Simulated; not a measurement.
**PaCuO2 (NaFeO2 type): other levels of theory at one geometry**

Aim: keep the cell of PaCuO2 (NaFeO2 type) fixed and change the level of theory, to see how the gap and the pressure move. The start comes from a prototype table, not from a measured structure.

Program: an electronic-structure code. Level of theory: DFT at several levels, plane waves, PAW. These are calculated values, not measurements.

## 1. The system as given

Symmetry: R-3m, No. 166, trigonal system. Conventional cell: a = 3.722 Å, b = 3.722 Å, c = 16.464 Å, α = 90.00°, β = 90.00°, γ = 120.00°. Around Cu (site symmetry -3m) lie 8 O at 2.99 to 3.41 Å. Around Pa (site symmetry -3m) lie 6 O at 2.25 Å. O (site symmetry 3m) is surrounded by 3 Pa at 2.25 Å and 3 Cu at 2.99 Å.

Structure file:

```cif
data_structure
_symmetry_space_group_name_H-M 'P 1'
_symmetry_Int_Tables_number 1
_cell_length_a 5.8939
_cell_length_b 5.8939
_cell_length_c 5.8939
_cell_angle_alpha 36.815
_cell_angle_beta 36.815
_cell_angle_gamma 36.815
_cell_volume 65.85
loop_
_atom_site_label
_atom_site_type_symbol
_atom_site_fract_x
_atom_site_fract_y
_atom_site_fract_z
_atom_site_occupancy
Cu1 Cu 0.50000 0.50000 0.50000 1
Pa1 Pa 0.00000 0.00000 0.00000 1
O1 O 0.29298 0.29298 0.29298 1
O2 O 0.70702 0.70702 0.70702 1
```

This cell comes from an earlier session at PBE: 16.463 Å³/atom at -0.02 GPa, on a 10×10×10 mesh, mesh gap 0.18 eV, no moment left.

Levels to run: PBEsol; LDA. Hardware: 2 threads of Arm Neoverse V2, shared host.

## 2. PBEsol

input.yaml

```yaml
crystal:
  lattice:
    - [1.8611538975, 1.0745377036, 5.4881420393]
    - [-1.8611538975, 1.0745377036, 5.4881420393]
    - [0.0, -2.1490754077, 5.4881420392]
  atoms:
    - { symbol: Cu, position: [0.5, 0.5, 0.5] }
    - { symbol: Pa, position: [0.0, 0.0, 0.0], spin: 0.05 }
    - { symbol: O, position: [0.2929775757, 0.2929775757, 0.2929775757] }
    - { symbol: O, position: [0.7070224243, 0.7070224243, 0.7070224243] }
basis:
  ecutwfc: 420
  ecutrho_ratio: 4
kpoints:
  mp_grid: { grid: [10, 10, 10] }
hamiltonian:
  xc: pbesol
scf:
  occupations: { method: gaussian, width: 0.05 }
  lower_state_search: "off"
output:
  forces: true
  stress: true
  eigenvalues: true
  populations: true
  hubbard: { sites: [{ species: Pa, l: f }] }
magnetization:
  spin_polarized: true
checkpoint:
  read: start.run
  write: ck
  compress: false
  write_wavefunctions: false
  write_every: 100000
```

start.run holds the state of a PBE run on this cell.

The run is started by

```
dft run input.yaml --threads 2 --pin off --max-ram 3072MiB --backend cpu --events-out ev --progress --plain --runs-dir out
```

Log:

```text
Warning: checkpoint.read: hamiltonian.xc differs: saved pbe, current pbesol; the SCF iterates under this deck's functional from the saved state
Warning: RAYON_NUM_THREADS=2 ignored (pool sized by the plan → 2); use --threads N
basis.fft_grid_basis auto: the FFT boxes are laid along the combinations [[1, 0, -1], [0, 1, -1], [0, 0, 1]] of the cell's own vectors, 3.722, 3.722 and 5.894 Å long. The dense box has 25×25×40 points. Along the cell's own vectors, as sized, it would have 40×40×40, 2.56 times as many. Of the 12 symmetry operations that the crystal satisfies within crystal.symmetry.tolerance (time reversal apart; of a slab, those that keep its plane) the dense box along the cell's own vectors carries 12, and the one as laid loses 8 of those. basis.fft_grid_basis: typed keeps the cell's own vectors: state it where this run's energies or levels are differenced outside the engine with another run's, or held beside a run that keeps those vectors.
Pa: projections on atomic orbitals take those of the free atom [Xe 4f14 5d10] 5f2 6s2 6p6 6d1 7s2, of charge +0.00 (hamiltonian.pseudopotentials.projection_atoms); the dataset's partial waves leave at most 6.5e-5 of an orbital's norm unspanned inside its sphere
band count auto-derived: 32, from the close of a first SCF at 27 (N_el = 44.0; filled up to band 22; 27 by the electrons, moments and atoms)
Engine: dft, aarch64-unknown-linux-gnu
Pseudopotentials: kind: paw
Pseudopotential: Cu, paw, valence charge 19, recommended cutoff 420 eV (normal), Cu.paw
Pseudopotential: Pa, paw, valence charge 13, recommended cutoff 420 eV (normal), Pa.paw
Pseudopotential: O, paw, valence charge 6, recommended cutoff 420 eV (normal), O.paw
Functional definition: PBEsol
  exchange = pbesol_x
  correlation = pbesol_c
Crystal: 4 atoms, lattice volume = 65.854 Å³
Basis set: ecut = 420 eV, 1303 PW (Γ), FFT grids on a1−a3, a2−a3, a3, exchange–correlation on 50×50×80 points (8 copies of the dense FFT grid, shifted against one another)
Bands: 27, of which v1, the nominal top of the filled ones, is band 22 counted from 1 (21 counted from 0)
Symmetry: 12 space group operations
Space group: R-3m (ITA 166), of the structure as read, at distance tolerance 4.0e-5 Å
Magnetic group: BNS 166.97 (UNI 1327), of the structure as read, at distance tolerance 4.0e-5 Å
k-points: 116 of 1000
Non-local potential: Cu, projectors of the file, l = 0: 3, l = 1: 2, l = 2: 3, l = 3: 1
Non-local potential: Pa, projectors of the file, l = 0: 3, l = 1: 2, l = 2: 2, l = 3: 3
Non-local potential: O, projectors of the file, l = 0: 2, l = 1: 2, l = 2: 1
PAW form: soft (Blöchl's): semilocal exchange-correlation on the pseudo side does not see the compensation charge
PAW frozen core: Cu, regenerated for the run's functional, and the local potential with it (the file was generated under x = pbe(κ = 0.804, μ = 0.2195149727645171), c = pbe(β = 0.06672455060314922))
PAW frozen core: Pa, regenerated for the run's functional, and the local potential with it (the file was generated under x = pbe(κ = 0.804, μ = 0.2195149727645171), c = pbe(β = 0.06672455060314922))
PAW frozen core: O, regenerated for the run's functional, and the local potential with it (the file was generated under x = pbe(κ = 0.804, μ = 0.2195149727645171), c = pbe(β = 0.06672455060314922))
PAW one-centre angular grid: Cu, 590 points (default); XC on 64 Gauss nodes
PAW one-centre angular grid: Pa, 590 points (default); XC on 64 Gauss nodes
PAW one-centre angular grid: O, 110 points (default); XC on 64 Gauss nodes
Initial density: read from a saved state, or passed on in memory by an earlier SCF of this step, an earlier step, the calling program or the single point that the run made first
Starting moments: Σ|m| = 0.05 μB on 1 of 4 sites; this step starts from the density that it was given
Initial wavefunctions: pseudopotential atomic-orbital guess
Functional: x = pbesol(κ = 0.804, μ = 0.12345679012345678), c = pbesol(β = 0.046)
iter 1 solved again at ethr=4.03e-4 eV; its pass at ethr=3.10e-3 eV (dr2=1.77e-1 eV) is discarded
SCF iter   1: F=—  HF=-21179.954620 eV  |F-HF|=—  |Δ(HF+E_count)|=         —  Δρ=8.89e-3 (↑8.89e-3 ↓8.89e-3)  dr2=1.82e-1  dr2_m=1.60e-15  M=0.000 μB ∫|m|=0.000 μB  β_m=0.30  ethr=4.03e-4  ⟨swp⟩=1.0  Hψ=29576  notcnv=0
preconditioner: auto → Resta (q_TF=auto, 2.551 Å⁻¹)  ε∞=10.6  [insulator: Δε(μ)=0.131 eV  Ē_g=8.631 eV  σ=0.050 eV  W_gap=0.94  n_scr=22 (ndim 8)  ℏωp=26.7 eV  f_vac=0.000  D(μ)=0.03/eV (n_scr^D=0)  ε∞_Penn≈10.6]
spin=Collinear: Resta preconditioning applied to the charge; magnetization (m = ρ↑ − ρ↓) channel mixes plain (no charge-response kernel on spin).
SCF iter   2: F=—  HF=-21179.928719 eV  |F-HF|=—  |Δ(HF+E_count)|=   2.59e-2  Δρ=2.77e-3 (↑2.77e-3 ↓2.77e-3)  dr2=2.48e-2  dr2_m=1.57e-15  M=-0.000 μB ∫|m|=0.000 μB  β_m=0.28  ethr=4.03e-4  ⟨swp⟩=2.2  Hψ=10316  notcnv=0
SCF iter   3: F=—  HF=-21179.925444 eV  |F-HF|=—  |Δ(HF+E_count)|=   3.27e-3  Δρ=1.38e-3 (↑1.38e-3 ↓1.38e-3)  dr2=5.17e-3  dr2_m=2.45e-15  M=-0.000 μB ∫|m|=0.000 μB  β_m=0.35  ethr=5.63e-5  ⟨swp⟩=2.1  Hψ=8826  notcnv=0
SCF iter   4: F=—  HF=-21179.924440 eV  |F-HF|=—  |Δ(HF+E_count)|=   1.00e-3  Δρ=5.83e-4 (↑5.83e-4 ↓5.83e-4)  dr2=9.33e-4  dr2_m=1.27e-15  M=-0.000 μB ∫|m|=0.000 μB  β_m=0.37  ethr=1.17e-5  ⟨swp⟩=2.1  Hψ=10532  notcnv=0  defer=134
SCF iter   5: F=—  HF=-21179.924252 eV  |F-HF|=—  |Δ(HF+E_count)|=   1.88e-4  Δρ=2.64e-4 (↑2.64e-4 ↓2.64e-4)  dr2=1.55e-4  dr2_m=8.88e-16  M=-0.000 μB ∫|m|=0.000 μB  β_m=0.68  ethr=2.12e-6  ⟨swp⟩=2.0  Hψ=8892  notcnv=0  defer=134
SCF iter   6: F=—  HF=-21179.924277 eV  |F-HF|=—  |Δ(HF+E_count)|=   2.50e-5  Δρ=1.77e-4 (↑1.77e-4 ↓1.77e-4)  dr2=6.63e-5  dr2_m=2.30e-15  M=-0.000 μB ∫|m|=0.000 μB  β_m=0.84  ethr=3.52e-7  ⟨swp⟩=2.0  Hψ=7776  notcnv=0  defer=134
SCF iter   7: F=—  HF=-21179.924273 eV  |F-HF|=—  |Δ(HF+E_count)|=   4.49e-6  Δρ=4.24e-5 (↑4.24e-5 ↓4.24e-5)  dr2=7.55e-6  dr2_m=1.75e-15  M=0.000 μB ∫|m|=0.000 μB  β_m=0.73  ethr=1.51e-7  ⟨swp⟩=2.0  Hψ=7668  notcnv=0  defer=134
SCF iter   8: F=—  HF=-21179.924271 eV  |F-HF|=—  |Δ(HF+E_count)|=   1.19e-6  Δρ=1.47e-5 (↑1.47e-5 ↓1.47e-5)  dr2=8.37e-7  dr2_m=1.12e-15  M=0.000 μB ∫|m|=0.000 μB  β_m=0.87  ethr=1.72e-8  ⟨swp⟩=2.4  Hψ=8794  notcnv=0  defer=136
SCF iter   9: F=-21179.924271 eV  HF=-21179.924271 eV  |F-HF|=3.58e-8  |Δ(HF+E_count)|=   8.39e-8  Δρ=3.00e-6 (↑2.99e-6 ↓3.00e-6)  dr2=4.58e-8  dr2_m=1.92e-15  M=0.000 μB ∫|m|=0.000 μB  ethr=2.27e-10  ⟨swp⟩=5.8  Hψ=24503  notcnv=0
SCF 1, on 27 bands, converged in 9 iterations: F = -21179.924271 eV; the run's SCF on all bands comes behind
The result of the SCF on 27 bands, without a stress, told ahead of the SCF on all bands, whose result is the run's:
SCF converged after 9 iterations
Magnetization: 0.0000 μB (22.0000 up, 22.0000 down)
Absolute magnetization: 0.0000 μB (∫|ρ↑−ρ↓|, with the PAW one-centre terms)
Spin contamination: 0.0000 ħ² per cell (⟨S²⟩ above its minimum at these occupations)
Per-site moments (μB) at R_I (Å): [(-5.064299470219867e-9, 1.233603552004598), (1.0999977866856941e-8, 0.9278956368462316), (-6.48441077423921e-9, 0.9278956368462318), (-6.484410855595106e-9, 0.9278956368462316)]
Free energy (F): -21179.924271 eV
Harris-Foulkes:  -21179.924271 eV  (|F-HF|=3.58e-8)
Internal energy: -21179.924267 eV  (E = F + TS)
E sigma→0 (E₀):  -21179.924269 eV
Entropy (-TS):   -0.000004 eV (-0.001 meV/atom)
Fermi energy:    11.681239 eV
--- Per-component energies (eV) ---
  E_band       = -474.561825
  E_kinetic    = 898.879881
  E_local      = -6381.155212  (includes V_loc(G=0)·N_el)
  E_nonlocal   = 686.131179
  E_hartree    = 2718.871699
  E_xc         = -466.185646
  E_vxc        = -477.392542  (∫ρ·V_xc dr)
  E_paw        = -14218.987908  (= ΣΔE_a)
  E_vpaw       = -638.780293  (= ΣTr[D̂ρ^β])
  E_aug_tail   = 0.005025  (compensation charges beyond the density's cutoff)
  E_ewald      = -4417.917826
  E_core_change = 0.434540  (= ΣΔE_core)
  E_smearing   = -0.000004  (= −TS)
  E_closure    = 0.000000  (closes the sum)
  Σ components = -21179.924271   (vs F -21179.924271, Δ=0.00e0)
--- Forces (eV/Å), atoms counted from 1 ---
  atom   1  Cu    -0.00000000     0.00000000     0.00000000
  atom   2  Pa     0.00000000     0.00000000     0.00000000
  atom   3  O      0.00000000    -0.00000000     0.18153281
  atom   4  O     -0.00000000     0.00000000    -0.18153281
  max |Σ_I F_I| component: 6.66e-30 eV/Å
--- Band table (eV; the first three rows and the last of 232) ---
  k-point 0 ↑: bands = ["-99.3628", "-56.9756", "-56.8851", "-56.8851", "-30.8716", "-8.9455", "-8.2307", "-7.1107", "-7.1107", "-5.1427", "4.0669", "4.0669", "5.6886", "6.8417", "7.9106", "7.9106", "9.4905", "9.9476", "10.0386", "10.0386", "10.1997", "10.1997", "12.2380", "12.3618", "12.3618", "12.7835", "13.8125"]
  k-point 1 ↑: bands = ["-99.3628", "-56.9756", "-56.8851", "-56.8851", "-30.8603", "-8.9778", "-8.8693", "-7.1627", "-6.3356", "-5.2769", "4.2438", "4.3544", "5.7393", "6.7996", "7.5654", "7.9001", "9.8018", "9.9763", "10.0410", "10.0514", "10.2022", "10.2080", "12.2578", "12.3576", "12.3958", "12.7525", "13.5699"]
  k-point 2 ↑: bands = ["-99.3628", "-56.9756", "-56.8852", "-56.8851", "-30.8307", "-9.9134", "-8.7114", "-7.2946", "-5.9118", "-4.9577", "4.7245", "5.0510", "5.7617", "6.7164", "7.1610", "7.8583", "9.9498", "10.0563", "10.0732", "10.1598", "10.2405", "10.3992", "12.3058", "12.3405", "12.4903", "12.6367", "13.0940"]
  k-point 115 ↓: bands = ["-99.3628", "-56.9756", "-56.8851", "-56.8851", "-30.8715", "-8.9649", "-8.2230", "-7.1113", "-7.1113", "-5.1406", "4.0790", "4.0790", "6.2143", "6.4037", "7.8558", "7.8558", "9.5968", "10.0810", "10.0810", "10.2617", "10.2617", "10.7595", "12.3983", "12.3983", "12.5666", "12.7233", "12.7835"]
WARN, of that result alone: the starting moments were not kept: the SCF closed with an absolute magnetisation of 4.4e-8 μB, where they sum to 0.05 μB in size (1 site). That is at most 0.1 of that sum. Measured as dr2_m measures the in/out step, that magnetisation stands 4.0e-16 eV from none, at or under the dr2_threshold of 1.0e-7 eV: it is no larger than a step whose dr2_m would equal this threshold. The system may hold no moment; this SCF shows only that its start led to no more than that. This SCF took its magnetisation from a saved state (the deck's checkpoint.read, a session's seed or a resume), or from the single point or search that the run made first, and not from the starting moments. Where the run's atoms have moved since that state, how it is taken is a key of its own (checkpoint.density_extrapolation: follow_atoms, where typed, takes the whole of its magnetisation to them with its atoms, but for some exceptions; the density_extrapolation keyword of a session's seed is the same key). To be rid of a resumed run's state, run its deck in a fresh run directory. To be rid of the state of a single point that the run made first, give starting moments in the input or, where a deck that gives them still makes one, type scf.lower_state_search: off. To try another start, run it without that state.
Bands: 32, of which v1, the nominal top of the filled ones, is band 22 counted from 1 (21 counted from 0)
Initial density: handed on by an earlier stage of this run
iter 1 solved again at ethr=1.22e-7 eV; its pass at ethr=3.10e-3 eV (dr2=5.35e-5 eV) is discarded
SCF iter   1: F=—  HF=-21179.924271 eV  |F-HF|=—  |Δ(HF+E_count)|=         —  Δρ=3.95e-6 (↑3.95e-6 ↓3.95e-6)  dr2=6.79e-8  dr2_m=2.20e-15  M=0.000 μB ∫|m|=0.000 μB  β_m=0.30  ethr=1.22e-7  ⟨swp⟩=3.2  Hψ=46766  notcnv=0
preconditioner: auto → Resta (q_TF=auto, 2.551 Å⁻¹)  ε∞=8.5  [insulator: Δε(μ)=0.193 eV  Ē_g=9.719 eV  σ=0.050 eV  W_gap=0.99  n_scr=22 (ndim 8)  ℏωp=26.7 eV  f_vac=0.000  D(μ)=0.00/eV (n_scr^D=0)  ε∞_Penn≈8.5]
spin=Collinear: Resta preconditioning applied to the charge; magnetization (m = ρ↑ − ρ↓) channel mixes plain (no charge-response kernel on spin).
SCF iter   2: F=-21179.924271 eV  HF=-21179.924271 eV  |F-HF|=7.62e-9  |Δ(HF+E_count)|=   6.90e-8  Δρ=2.23e-6 (↑2.23e-6 ↓2.23e-6)  dr2=1.13e-8  dr2_m=1.20e-15  M=0.000 μB ∫|m|=0.000 μB  ethr=1.54e-10  ⟨swp⟩=7.3  Hψ=31189  notcnv=0
WARN: the starting moments were not kept: the SCF closed with an absolute magnetisation of 3.6e-8 μB, where they sum to 0.05 μB in size (1 site). That is at most 0.1 of that sum. Measured as dr2_m measures the in/out step, that magnetisation stands 2.4e-16 eV from none, at or under the dr2_threshold of 1.0e-7 eV: it is no larger than a step whose dr2_m would equal this threshold. The system may hold no moment; this SCF shows only that its start led to no more than that. This SCF took its magnetisation from the state that an earlier stage of the run handed on, and the starting moments (crystal.atoms[].spin, magnetization.per_species, magnetization.initial_magnetization, or on a non-collinear deck that types none of these the spinor_matrix: blocks that start its atoms; where the total moment is fixed, keep their sum and leave initial_magnetization as it is) reach it only through that state. Under a hybrid functional, moments that its semilocal warm-up loses can be held through it (magnetization.spin_locking: {lock_spins: true, release_at_the_exchange_loop: true}, refused in a deck that types no crystal.atoms[].spin or magnetization.per_species, and beside md: or magnetic_configurations:, beside output.atomic_orbital_hamiltonian at one k-point under exchange of full range, and beside output.current_voltage). To try another start, change the starting moments or, where the run itself opened from a saved state (the deck's checkpoint.read, a session's seed or a resume), run it without that state.
SCF 2 converged in 2 iterations: F = -21179.924271 eV  dr2 = 1.13e-8
SCF converged after 11 iterations (9 of them on 27 bands)
Magnetization: 0.0000 μB (22.0000 up, 22.0000 down)
Absolute magnetization: 0.0000 μB (∫|ρ↑−ρ↓|, with the PAW one-centre terms)
Spin contamination: 0.0000 ħ² per cell (⟨S²⟩ above its minimum at these occupations)
Per-site moments (μB) at R_I (Å): [(-4.160843262962734e-9, 1.233603552004598), (8.90105982071254e-9, 0.9278956368462316), (-5.130820197380805e-9, 0.9278956368462318), (-5.130819931534944e-9, 0.9278956368462316)]
Free energy (F): -21179.924271 eV
Harris-Foulkes:  -21179.924271 eV  (|F-HF|=7.62e-9)
Internal energy: -21179.924267 eV  (E = F + TS)
E sigma→0 (E₀):  -21179.924269 eV
Entropy (-TS):   -0.000004 eV (-0.001 meV/atom)
Fermi energy:    11.681261 eV
--- Per-component energies (eV) ---
  E_band       = -474.563103
  E_kinetic    = 898.879694
  E_local      = -6381.164028  (includes V_loc(G=0)·N_el)
  E_nonlocal   = 686.129748
  E_hartree    = 2718.881140
  E_xc         = -466.185670
  E_vxc        = -477.392619  (∫ρ·V_xc dr)
  E_paw        = -14218.986891  (= ΣΔE_a)
  E_vpaw       = -638.779287  (= ΣTr[D̂ρ^β])
  E_aug_tail   = 0.005025  (compensation charges beyond the density's cutoff)
  E_ewald      = -4417.917826
  E_core_change = 0.434540  (= ΣΔE_core)
  E_smearing   = -0.000004  (= −TS)
  E_closure    = -0.000000  (closes the sum)
  Σ components = -21179.924271   (vs F -21179.924271, Δ=0.00e0)
--- Forces (eV/Å), atoms counted from 1 ---
  atom   1  Cu    -0.00000000     0.00000000    -0.00000000
  atom   2  Pa     0.00000000     0.00000000     0.00000000
  atom   3  O      0.00000000    -0.00000000     0.18158870
  atom   4  O     -0.00000000     0.00000000    -0.18158870
  max |Σ_I F_I| component: 1.85e-17 eV/Å
--- Stress (GPa, compression-positive) ---
       -5.726035      -0.000000      -0.000000
       -0.000000      -5.726035      -0.000000
       -0.000000      -0.000000      -3.791002
  P = ⅓ Tr σ = -5.0810 GPa (-50.810 kbar)
--- Band table (eV; the first three rows and the last of 232) ---
  k-point 0 ↑: bands = ["-99.3629", "-56.9757", "-56.8852", "-56.8852", "-30.8715", "-8.9455", "-8.2307", "-7.1106", "-7.1106", "-5.1427", "4.0669", "4.0669", "5.6886", "6.8416", "7.9106", "7.9106", "9.4905", "9.9476", "10.0385", "10.0385", "10.1996", "10.1996", "12.2380", "12.3619", "12.3619", "12.7836", "13.8126", "13.8126", "13.8760", "15.0482", "15.0482", "16.3315"]
  k-point 1 ↑: bands = ["-99.3629", "-56.9757", "-56.8852", "-56.8852", "-30.8602", "-8.9778", "-8.8693", "-7.1627", "-6.3356", "-5.2769", "4.2438", "4.3544", "5.7393", "6.7996", "7.5653", "7.9001", "9.8018", "9.9762", "10.0409", "10.0513", "10.2021", "10.2079", "12.2579", "12.3577", "12.3959", "12.7526", "13.5699", "13.6611", "13.8565", "15.0450", "15.2008", "16.4927"]
  k-point 2 ↑: bands = ["-99.3629", "-56.9757", "-56.8853", "-56.8852", "-30.8306", "-9.9133", "-8.7114", "-7.2945", "-5.9118", "-4.9577", "4.7245", "5.0510", "5.7617", "6.7164", "7.1610", "7.8583", "9.9497", "10.0563", "10.0731", "10.1597", "10.2405", "10.3991", "12.3059", "12.3406", "12.4904", "12.6368", "13.0940", "13.4723", "13.8212", "14.8728", "15.4089", "16.4100"]
  k-point 115 ↓: bands = ["-99.3629", "-56.9757", "-56.8852", "-56.8852", "-30.8714", "-8.9649", "-8.2230", "-7.1112", "-7.1112", "-5.1405", "4.0790", "4.0790", "6.2143", "6.4037", "7.8558", "7.8558", "9.5968", "10.0809", "10.0809", "10.2616", "10.2616", "10.7595", "12.3983", "12.3983", "12.5667", "12.7233", "12.7836", "13.8207", "13.8207", "13.9053", "14.7786", "14.7786"]
--- Löwdin populations: 4 sites ---
  site symbol       q [e]    m [muB]
     0     Cu     18.8355    -0.0000
     1     Pa     12.4169     0.0000
     2      O      6.3196    -0.0000
     3      O      6.3196    -0.0000
  spilling = 0.002465 (of n_electrons = 44.000000)
--- Occupation matrices: 1 shell (Löwdin-built; ε = 2.00e-2, provisional) ---
  Pa1 f_5F: site group D3d (-3m)
  Pa1 f_5F up     Tr n = 0.8583  λ = 0.072 0.080 0.080 0.088 0.167 0.167 0.205  [4× x(x2-3y2) 0.25 Eu(0.50) | 2× z(x2-y2) 0.36 Eu(1.00) | y(3x2-y2) 0.82 A2u(1.00)]
  Pa1 f_5F dn     Tr n = 0.8583  λ = 0.072 0.080 0.080 0.088 0.167 0.167 0.205  [4× x(x2-3y2) 0.25 Eu(0.50) | 2× z(x2-y2) 0.36 Eu(1.00) | y(3x2-y2) 0.82 A2u(1.00)]
  Tr n, λ and their labels are of the run-group-symmetrised matrices; stabiliser: 24 of 24 elements of G0×{1,Θ} (closed), max defect 7.9e-9 at τ = 4.2e-3
```

It took 22 s on 2 threads of Arm Neoverse V2, shared host; peak memory 0.61 GiB.

In short: volume 16.463 Å³/atom, pressure -5.08 GPa, gap on the mesh 0.19 eV, no moment left.

(Continued in part 2 of 2.)
